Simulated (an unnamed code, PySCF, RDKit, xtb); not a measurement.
# Solving C4H2Te, step by step, part 2 of 2

Only the formula C4H2Te is given. Aim: find the structure of lowest free energy at 298.15 K, then its properties.

xtb, the unnamed code and PySCF; isolated molecules.

### 11 c365 at CCSD(T)/def2-SVP

The input, input.yaml:

```yaml
crystal:
  periodic: [false, false, false]
  atoms:
    - {symbol: C, position_ang: [-0.609139, 0.124811, 1.284222]}
    - {symbol: C, position_ang: [0.962750, -1.320484, -1.558010]}
    - {symbol: C, position_ang: [0.160620, -1.063719, -0.683728]}
    - {symbol: C, position_ang: [-0.788645, -0.777078, 0.330330]}
    - {symbol: Te, position_ang: [-0.363407, 1.415978, 2.657822]}
    - {symbol: H, position_ang: [1.674416, -1.545629, -2.330500]}
    - {symbol: H, position_ang: [-1.738936, -1.333218, 0.335273]}
basis:
  gaussian:
    orbitals: def2-SVP
correlation:
  method: ccsd_t
  frozen_orbitals: {Te: 4, H: 0, C: 1}
```

Run with:

```
$ dft run input.yaml --threads 1 --pin off --max-ram 2610MiB --events-out events.jsonl --progress --plain --runs-dir runs
```

Output, cut to the lines that bear on the results:

```text
Warning: RAYON_NUM_THREADS=1 ignored (pool sized by the plan → 1); use --threads N
Functional definition: HF
  name "HF"
[...]
1020 factors; integrals over basis functions are off by at most 1.1e-3 eV
[...]
mean field -11411.37595093 eV, -419.3603312883 hartree, gradient 1.6e-6 eV, S^2 0.000000; 3 other end points of the search recorded, 0 dependent functions left out; unrestricted orbitals would lower it
[...]
8 core orbitals not correlated: weight in the atoms' cores, before any rotation towards them, 1.000 or more for the frozen orbitals, at most 0.000 for the correlated occupied ones
reference -11411.37595093 eV, -419.3603312883 hartree; 17, 17 occupied and 67, 67 virtual orbitals, 1020 factors
second order -17.02666643 eV of doubles, -0.00000000 eV of singles
cycle   1  -16.79504261 eV  change    2.3e-1 eV  update   1.6e-1
[...]
cycle  11  -17.66555954 eV  change   -1.9e-5 eV  update   2.5e-5
perturbative correction -0.91335129 eV, -0.0335650408 hartree
Total energy: -11429.95486175 eV, -420.0430936678 hartree
```

Run time: 14 s. Hardware: 1 thread of Arm Neoverse V2, shared host.

For c905a, c365, c549a the log finds that unrestricted Hartree-Fock orbitals lie lower, a sign to watch the closed-shell reference there.

### 12 Putting it together

Energies in kcal/mol from c905a; G adds the thermal terms to the CCSD(T)/def2-SVP + MP2/def2-TZVPP - MP2/def2-SVP energy. The columns left of the relaxed level are at the tight-binding geometries.

| label | SMILES | spin | GFN2-xTB | HF/STO-3G | r2SCAN-D4/def2-SVP | PBE0-D3(BJ)/def2-SVP | HF/def2-SVP | MP2/def2-SVP | CCSD(T)/def2-SVP + MP2/def2-TZVPP - MP2/def2-SVP | G | share at equilibrium | T1 |
| --- | --- | --- | --- | --- | --- | --- | --- | --- | --- | --- | --- | --- |
| c905a | C=C=C=C=[Te] | singlet | 0.0 | 0.0 | 0.0 | 0.0 | 0.0 | 0.0 | 0.0 | 0.0 | 99.9 % | 0.022 |
| c365 | C#CC=C=[Te] | singlet | 7.3 | -1.6 | 14.4 | 10.4 | 0.4 | 2.9 | 3.8 | 4.1 | 0.1 % | 0.019 |
| c549a | C#CC#C[TeH] | singlet | 1.9 | -9.0 | 19.9 | 14.9 | -0.7 | 6.1 | 8.6 | 6.3 | < 0.1 % | 0.013 |

Lowest found: c905a, `C=C=C=C=[Te]`, a singlet. Bond lengths: C1–C2 1.312 Å, C2–C3 1.289 Å, C3–C4 1.278 Å, C4–Te5 1.917 Å, C1–H6 1.095 Å, C1–H7 1.095 Å. Angles: C1–C2–C3 180.0°, C2–C3–C4 180.0°, C3–C4–Te5 180.0°, C2–C1–H6 121.0°, C2–C1–H7 121.0°, H6–C1–H7 118.0°.

```xyz
7

C    -0.2799   -1.1409    0.7364
C    -1.3837   -0.7057    1.2969
C    -2.4679   -0.2782    1.8476
C    -3.5426    0.1454    2.3933
Te   -5.1549    0.7808    3.2118
H     0.6369   -1.2695    1.3217
H    -0.2484   -1.3863   -0.3307
```

### 13 Density, orbitals and dipole (PBE0/def2-TZVPD)

The input, input.yaml:

```yaml
crystal:
  periodic: [false, false, false]
  atoms:
    - symbol: C
      position_ang: [-0.279920, -1.140933, 0.736352]
    - symbol: C
      position_ang: [-1.383654, -0.705714, 1.296914]
    - symbol: C
      position_ang: [-2.467872, -0.278204, 1.847572]
    - symbol: C
      position_ang: [-3.542594, 0.145371, 2.393299]
    - symbol: Te
      position_ang: [-5.154870, 0.780821, 3.211842]
    - symbol: H
      position_ang: [0.636945, -1.269499, 1.321693]
    - symbol: H
      position_ang: [-0.248442, -1.386335, -0.330685]
basis:
  gaussian: {orbitals: def2-TZVPD}
hamiltonian: {xc: {name: PBE0}}
output: {forces: true, orbitals: {seedname: orbitals}}
```

Run with:

```
$ dft run input.yaml --threads 1 --pin off --max-ram 2610MiB --events-out events.jsonl --progress --plain --runs-dir runs
```

Output, cut to the lines that bear on the results:

```text
Warning: RAYON_NUM_THREADS=1 ignored (pool sized by the plan → 1); use --threads N
Functional definition: PBE0
  name "PBE0"
[...]
1275 factors; their error is unknown
[...]
mean field -11466.87189599 eV, -421.3997696528 hartree, gradient 1.8e-5 eV, S^2 0.000000; 0 other end points of the search recorded, 0 dependent functions left out
[...]
reference -11466.87193057 eV, -421.3997709235 hartree; 25, 25 occupied and 200, 200 virtual orbitals, 1275 factors
Total energy: -11466.87193057 eV, -421.3997709235 hartree
Atom 0 at    -0.279920    -1.140933     0.736352 Å, force    -0.161288     0.063594     0.081850 eV/Å
Atom 1 at    -1.383654    -0.705714     1.296914 Å, force    -0.152638     0.060314     0.077861 eV/Å
Atom 2 at    -2.467872    -0.278204     1.847572 Å, force     0.000509    -0.000547    -0.000400 eV/Å
Atom 3 at    -3.542594     0.145371     2.393299 Å, force     0.309486    -0.121889    -0.157315 eV/Å
Atom 4 at    -5.154870     0.780821     3.211842 Å, force     0.311744    -0.122837    -0.158174 eV/Å
Atom 5 at     0.636945    -1.269499     1.321693 Å, force    -0.289285     0.042895    -0.174218 eV/Å
Atom 6 at    -0.248442    -1.386335    -0.330685 Å, force    -0.018528     0.078470     0.330397 eV/Å
Dipole moment:     0.269133    -0.106133    -0.136705 e Å
```

Run time: 12 s. Hardware: 1 thread of Arm Neoverse V2, shared host; peak memory 0.54 GiB.

### 14 Frequencies after a tight-binding relaxation (GFN2-xTB)

The input, start.xyz:

```xyz
7
c905a
C     -0.279920    -1.140933     0.736352
C     -1.383654    -0.705714     1.296914
C     -2.467872    -0.278204     1.847572
C     -3.542594     0.145371     2.393299
Te    -5.154870     0.780821     3.211842
H      0.636945    -1.269499     1.321693
H     -0.248442    -1.386335    -0.330685
```

Run with:

```
$ xtb start.xyz --gfn 2 --ohess tight
```

Output, cut to the lines that bear on the results:

```text
* xtb version 6.7.1
[...]
          :  # basis functions                  28          :
[...]
          :  # electrons                        24          :
[...]
          :  Hamiltonian                  GFN2-xTB          :
[...]
          :  net charge                          0          :
          :  unpaired electrons                  0          :
[...]
   *** convergence criteria satisfied after 18 iterations ***
[...]
   *** GEOMETRY OPTIMIZATION CONVERGED AFTER 4 ITERATIONS ***
[...]
   *** convergence criteria satisfied after 3 iterations ***
[...]
         ::                     SUMMARY                     ::
         :::::::::::::::::::::::::::::::::::::::::::::::::::::
         :: total energy             -12.516572393508 Eh    ::
         :: gradient norm              0.000369794466 Eh/a0 ::
         :: HOMO-LUMO gap              1.275076850884 eV    ::
         ::.................................................::
         :: SCC energy               -12.781100754731 Eh    ::
         :: -> isotropic ES            0.001486079338 Eh    ::
         :: -> anisotropic ES          0.000418195550 Eh    ::
         :: -> anisotropic XC          0.011542643130 Eh    ::
         :: -> dispersion             -0.004388891041 Eh    ::
         :: repulsion energy           0.264528361223 Eh    ::
         :: add. restraining           0.000000000000 Eh    ::
         :: total charge               0.000000000000 e     ::
         :::::::::::::::::::::::::::::::::::::::::::::::::::::
[...]
        12        2.0000           -0.3413045              -9.2874 (HOMO)
        13                         -0.2944466              -8.0123 (LUMO)
[...]
     #   Z          covCN         q      C6AA      α(0)
     1   6          2.833    -0.106    30.659     9.074
     2   6          1.964     0.022    30.513     8.921
     3   6          1.976    -0.047    32.325     9.182
     4   6          1.897    -0.029    31.889     9.120
     5  52          0.928     0.027   426.272    38.478
     6   1          0.926     0.066     2.126     2.280
     7   1          0.926     0.066     2.126     2.280
[...]
          | TOTAL ENERGY              -12.516572393364 Eh   |
          | TOTAL ENTHALPY            -12.472443529100 Eh   |
          | TOTAL FREE ENERGY         -12.509709762370 Eh   |
          | GRADIENT NORM               0.000369803196 Eh/α |
[...]
```

### 15 Electronic excitations (TD-PBE0/def2-SVPD)

An in-house driver calls PySCF's response routines at TD-PBE0/def2-SVPD; it has no typed input.

Output:

```text
coarse grid: 33696 points
cycle   1  E = -415.4951840673  dE = -2.179e+01  |g| = 3.752e+00  |ddm| = 7.202e+01
cycle   2  E = -282.8887608182  dE =  1.326e+02  |g| = 1.197e+01  |ddm| = 9.472e+01
cycle   3  E = -418.7606673567  dE = -1.359e+02  |g| = 2.631e+00  |ddm| = 7.340e+01
cycle   4  E = -419.9897417531  dE = -1.229e+00  |g| = 1.797e+00  |ddm| = 7.522e+00
cycle   5  E = -421.0501938301  dE = -1.060e+00  |g| = 7.684e-01  |ddm| = 4.822e+00
cycle   6  E = -420.9198572488  dE =  1.303e-01  |g| = 8.577e-01  |ddm| = 2.393e+00
cycle   7  E = -421.1951904115  dE = -2.753e-01  |g| = 2.795e-01  |ddm| = 1.366e+00
cycle   8  E = -421.2026370816  dE = -7.447e-03  |g| = 2.356e-01  |ddm| = 6.797e-01
cycle   9  E = -421.2244511673  dE = -2.181e-02  |g| = 8.058e-02  |ddm| = 3.660e-01
cycle  10  E = -421.2258252206  dE = -1.374e-03  |g| = 3.872e-02  |ddm| = 1.798e-01
cycle  11  E = -421.2263219128  dE = -4.967e-04  |g| = 6.016e-03  |ddm| = 9.830e-02
cycle  12  E = -421.2263311578  dE = -9.245e-06  |g| = 1.433e-03  |ddm| = 3.095e-02
final grid: 69624 points
cycle  13  E = -421.2263479572  dE =  5.650e-06  |g| = 3.940e-03  |ddm| = 1.006e-02
cycle  14  E = -421.2263014411  dE =  4.652e-05  |g| = 1.129e-02  |ddm| = 2.667e-02
cycle  15  E = -421.2263544822  dE = -5.304e-05  |g| = 4.657e-04  |ddm| = 1.969e-02
cycle  16  E = -421.2263545416  dE = -5.933e-08  |g| = 9.094e-05  |ddm| = 1.067e-03
cycle  17  E = -421.2263545442  dE = -2.624e-09  |g| = 2.370e-05  |ddm| = 1.616e-04
cycle  18  E = -421.2263545444  dE = -1.753e-10  |g| = 1.001e-05  |ddm| = 1.007e-04
converged SCF energy = -421.2263545444

Static polarisability (au): isotropic 124.062, principal 60.835 62.242 249.109

Singlet excitations
state   eV       nm        f      main configurations
  1   1.2528    989.7   0.00000   H->L 1.00
  2   2.9731    417.0   0.00636   H-1->L 0.56, H->L+1 0.42
  3   3.4180    362.7   0.00000   H-2->L 0.96
  4   3.9906    310.7   0.00000   H-1->L+1 0.97
  5   4.8173    257.4   1.60058   H->L+1 0.50, H-1->L 0.38
  6   4.8749    254.3   0.00157   H->L+2 0.97
  7   5.4541    227.3   0.07411   H-3->L 0.52, H-2->L+1 0.41
  8   5.4606    227.1   0.06617   H->L+3 0.97

Triplet excitations (Tamm-Dancoff, eV): 1.0037 1.5640 2.3955
```

The roots found:

| excited state | energy (eV) | strength |
| --- | --- | --- |
| 1 | 1.253 | 0.0000 |
| 2 | 2.973 | 0.0064 |
| 3 | 3.418 | 0.0000 |
| 4 | 3.991 | 0.0000 |
| 5 | 4.817 | 1.6006 |
| 6 | 4.875 | 0.0016 |
| 7 | 5.454 | 0.0741 |
| 8 | 5.461 | 0.0662 |

### 16 The cation at the same geometry (PBE0/def2-TZVPD)

Changes to input.yaml since step 13:

```diff
@@ -19,3 +19,4 @@
   gaussian: {orbitals: def2-TZVPD}
-hamiltonian: {xc: {name: PBE0}}
-output: {forces: true, orbitals: {seedname: orbitals}}
+total_charge: 1
+magnetization: {spin_polarized: true, initial_magnetization: 1}
+hamiltonian: {xc: pbe0}
```

Run with:

```
$ dft run input.yaml --threads 1 --pin off --max-ram 2610MiB --events-out events.jsonl --progress --plain --runs-dir runs
```

Output:

```text
Warning: RAYON_NUM_THREADS=1 ignored (pool sized by the plan → 1); use --threads N
Functional definition: PBE0
  name "PBE0"
  parameter a = 0.25
  parameter kappa = 0.804
  parameter beta = 0.06672455060314922
  exchange = (1 - a)*pbe_x(kappa = kappa, mu = beta*pi^2/3) + a*exact_x
  correlation = pbe_c(beta = beta)
1275 factors; their error is unknown
mean field evaluation 1: about -11410.3688 eV, gradient 7.9e1 eV
mean field evaluation 2: about -10417.3684 eV, gradient 2.9e2 eV
mean field evaluation 4: about -11443.4603 eV, gradient 4.4e1 eV
mean field evaluation 8: about -11458.9626 eV, gradient 1.0e0 eV
mean field evaluation 16: about -11459.1690 eV, gradient 4.3e-1 eV
mean field evaluation 32: about -11459.1698 eV, gradient 4.8e-5 eV
mean field -11459.16976265 eV, -421.1167214731 hartree, gradient 4.8e-5 eV, S^2 0.859553; 4 other end points of the search recorded, 0 dependent functions left out
reference -11459.16979307 eV, -421.1167225911 hartree; 25, 24 occupied and 200, 201 virtual orbitals, 1275 factors
Total energy: -11459.16979307 eV, -421.1167225911 hartree
```

It took 25 s on 1 thread of Arm Neoverse V2, shared host; peak memory 0.64 GiB.

Difference from the parent: 7.70 eV.

### 17 The anion at the same geometry (PBE0/def2-TZVPD)

The input, input.yaml:

```yaml
crystal:
  periodic: [false, false, false]
  atoms:
    - {symbol: C, position_ang: [-0.279920, -1.140933, 0.736352]}
    - {symbol: C, position_ang: [-1.383654, -0.705714, 1.296914]}
    - {symbol: C, position_ang: [-2.467872, -0.278204, 1.847572]}
    - {symbol: C, position_ang: [-3.542594, 0.145371, 2.393299]}
    - {symbol: Te, position_ang: [-5.154870, 0.780821, 3.211842]}
    - {symbol: H, position_ang: [0.636945, -1.269499, 1.321693]}
    - {symbol: H, position_ang: [-0.248442, -1.386335, -0.330685]}
basis:
  gaussian:
    orbitals: def2-TZVPD
total_charge: -1
magnetization:
  spin_polarized: true
  initial_magnetization: 1
hamiltonian:
  xc: pbe0
scf:
  lower_state_search: "off"
```

Run with:

```
$ dft run input.yaml --threads 1 --pin off --max-ram 2610MiB --events-out events.jsonl --progress --plain --runs-dir runs
```

Output, cut to the lines that bear on the results:

```text
Warning: RAYON_NUM_THREADS=1 ignored (pool sized by the plan → 1); use --threads N
Functional definition: PBE0
  name "PBE0"
[...]
1275 factors; their error is unknown
[...]
mean field -11468.68381587 eV, -421.4663564800 hartree, gradient 4.7e-6 eV, S^2 0.778251; 0 other end points of the search recorded, 0 dependent functions left out
reference -11468.68386268 eV, -421.4663582003 hartree; 26, 25 occupied and 199, 200 virtual orbitals, 1275 factors
Total energy: -11468.68386268 eV, -421.4663582003 hartree
Checks for a lower state left out: stability, starts, cluster_reference, orbital_swaps, neighbouring_geometries, increment
```

Wall time 12 s (1 thread of Arm Neoverse V2, shared host); peak memory 0.54 GiB.

Parent less the species with the added electron: 1.81 eV.

### 18 The triplet at the same geometry (PBE0/def2-TZVPD)

Changes to input.yaml since step 17:

```diff
@@ -13,9 +13,6 @@
     orbitals: def2-TZVPD
-total_charge: -1
+hamiltonian:
+  xc: {name: PBE0}
 magnetization:
   spin_polarized: true
-  initial_magnetization: 1
-hamiltonian:
-  xc: pbe0
-scf:
-  lower_state_search: "off"
+  initial_magnetization: 2
```

Run with:

```
$ dft run input.yaml --threads 1 --pin off --max-ram 2610MiB --events-out events.jsonl --progress --plain --runs-dir runs
```

Output:

```text
Warning: RAYON_NUM_THREADS=1 ignored (pool sized by the plan → 1); use --threads N
Functional definition: PBE0
  name "PBE0"
  parameter a = 0.25
  parameter kappa = 0.804
  parameter beta = 0.06672455060314922
  exchange = (1 - a)*pbe_x(kappa = kappa, mu = beta*pi^2/3) + a*exact_x
  correlation = pbe_c(beta = beta)
1275 factors; their error is unknown
mean field evaluation 1: about -11441.5511 eV, gradient 6.0e1 eV
mean field evaluation 2: about -11057.6285 eV, gradient 2.0e2 eV
mean field evaluation 4: about -11455.8907 eV, gradient 4.1e1 eV
mean field evaluation 8: about -11465.7813 eV, gradient 6.1e-1 eV
mean field evaluation 16: about -11465.9590 eV, gradient 1.5e-2 eV
mean field evaluation 32: about -11465.9590 eV, gradient 1.8e-5 eV
mean field -11465.95902648 eV, -421.3662223169 hartree, gradient 1.8e-5 eV, S^2 2.041196; 4 other end points of the search recorded, 0 dependent functions left out
reference -11465.95906257 eV, -421.3662236433 hartree; 26, 24 occupied and 199, 201 virtual orbitals, 1275 factors
Total energy: -11465.95906257 eV, -421.3662236433 hartree
```

Wall time 27 s (1 thread of Arm Neoverse V2, shared host); peak memory 0.64 GiB.

It lies 0.91 eV above the singlet.

### 19 Summary of results

This closing draws on all 2 parts.

| quantity | value |
| --- | --- |
| lowest structure found | C=C=C=C=[Te], singlet |
| next finalist | C#CC=C=[Te], singlet, 4.1 kcal/mol higher in G |
| share at equilibrium, among the finalists | 99.9 % |
| funnel | 79 starts, 65 minima at GFN2-xTB, 10 screening runs, 3 relaxed, 3 ranked |
| harmonic wavenumbers, lowest and highest (PBE0-D3(BJ)/def2-SVP) | 108 and 3245 cm⁻¹ |
| rotational constants, same geometry | 9.481, 0.02505, 0.02498 cm⁻¹ |
| dipole moment (PBE0/def2-TZVPD) | 1.54 D |
| HOMO energy (PBE0/def2-TZVPD) | -6.02 eV |
| LUMO energy (PBE0/def2-TZVPD) | -3.38 eV |
| HOMO–LUMO gap (PBE0/def2-TZVPD) | 2.65 eV |
| lowest excitation (TD-PBE0/def2-SVPD) | 1.25 eV (f = 0.000) |
| strongest of the states computed, same level | 4.82 eV (f = 1.601) |
| lowest triplet excitation, same level, Tamm-Dancoff | 1.00 eV |
| vertical ionisation energy | 7.70 eV |
| vertical electron affinity | 1.81 eV |
| vertical triplet less singlet | +0.91 eV |

The lowest structure found is `C=C=C=C=[Te]`. Among the finalists first place is clear (4.1 kcal/mol); structures outside the list aren't covered. GFN2-xTB, r2SCAN-D4/def2-SVP, PBE0-D3(BJ)/def2-SVP and MP2/def2-SVP already put its bonding pattern lowest among the structures in one piece; HF/STO-3G favours the triplet [CH][C][C][CH][Te] ‡ (c288a, not a finalist); HF/def2-SVP favours the singlet C#CC#C[TeH]. A large T1 diagnostic among the finalists warns that one reference determinant may not suffice. It concerns: the winner. Spin-orbit coupling, which matters for elements this heavy, is left out. Lowest found is not proven lowest: the search is finite, and each finalist counts with one conformer. Patterns outside the rules of the enumeration were met only by chance.

‡ marks the bonded skeleton alone, with all bonds drawn single: no Lewis structure was assigned that passes a check against the bond lengths.
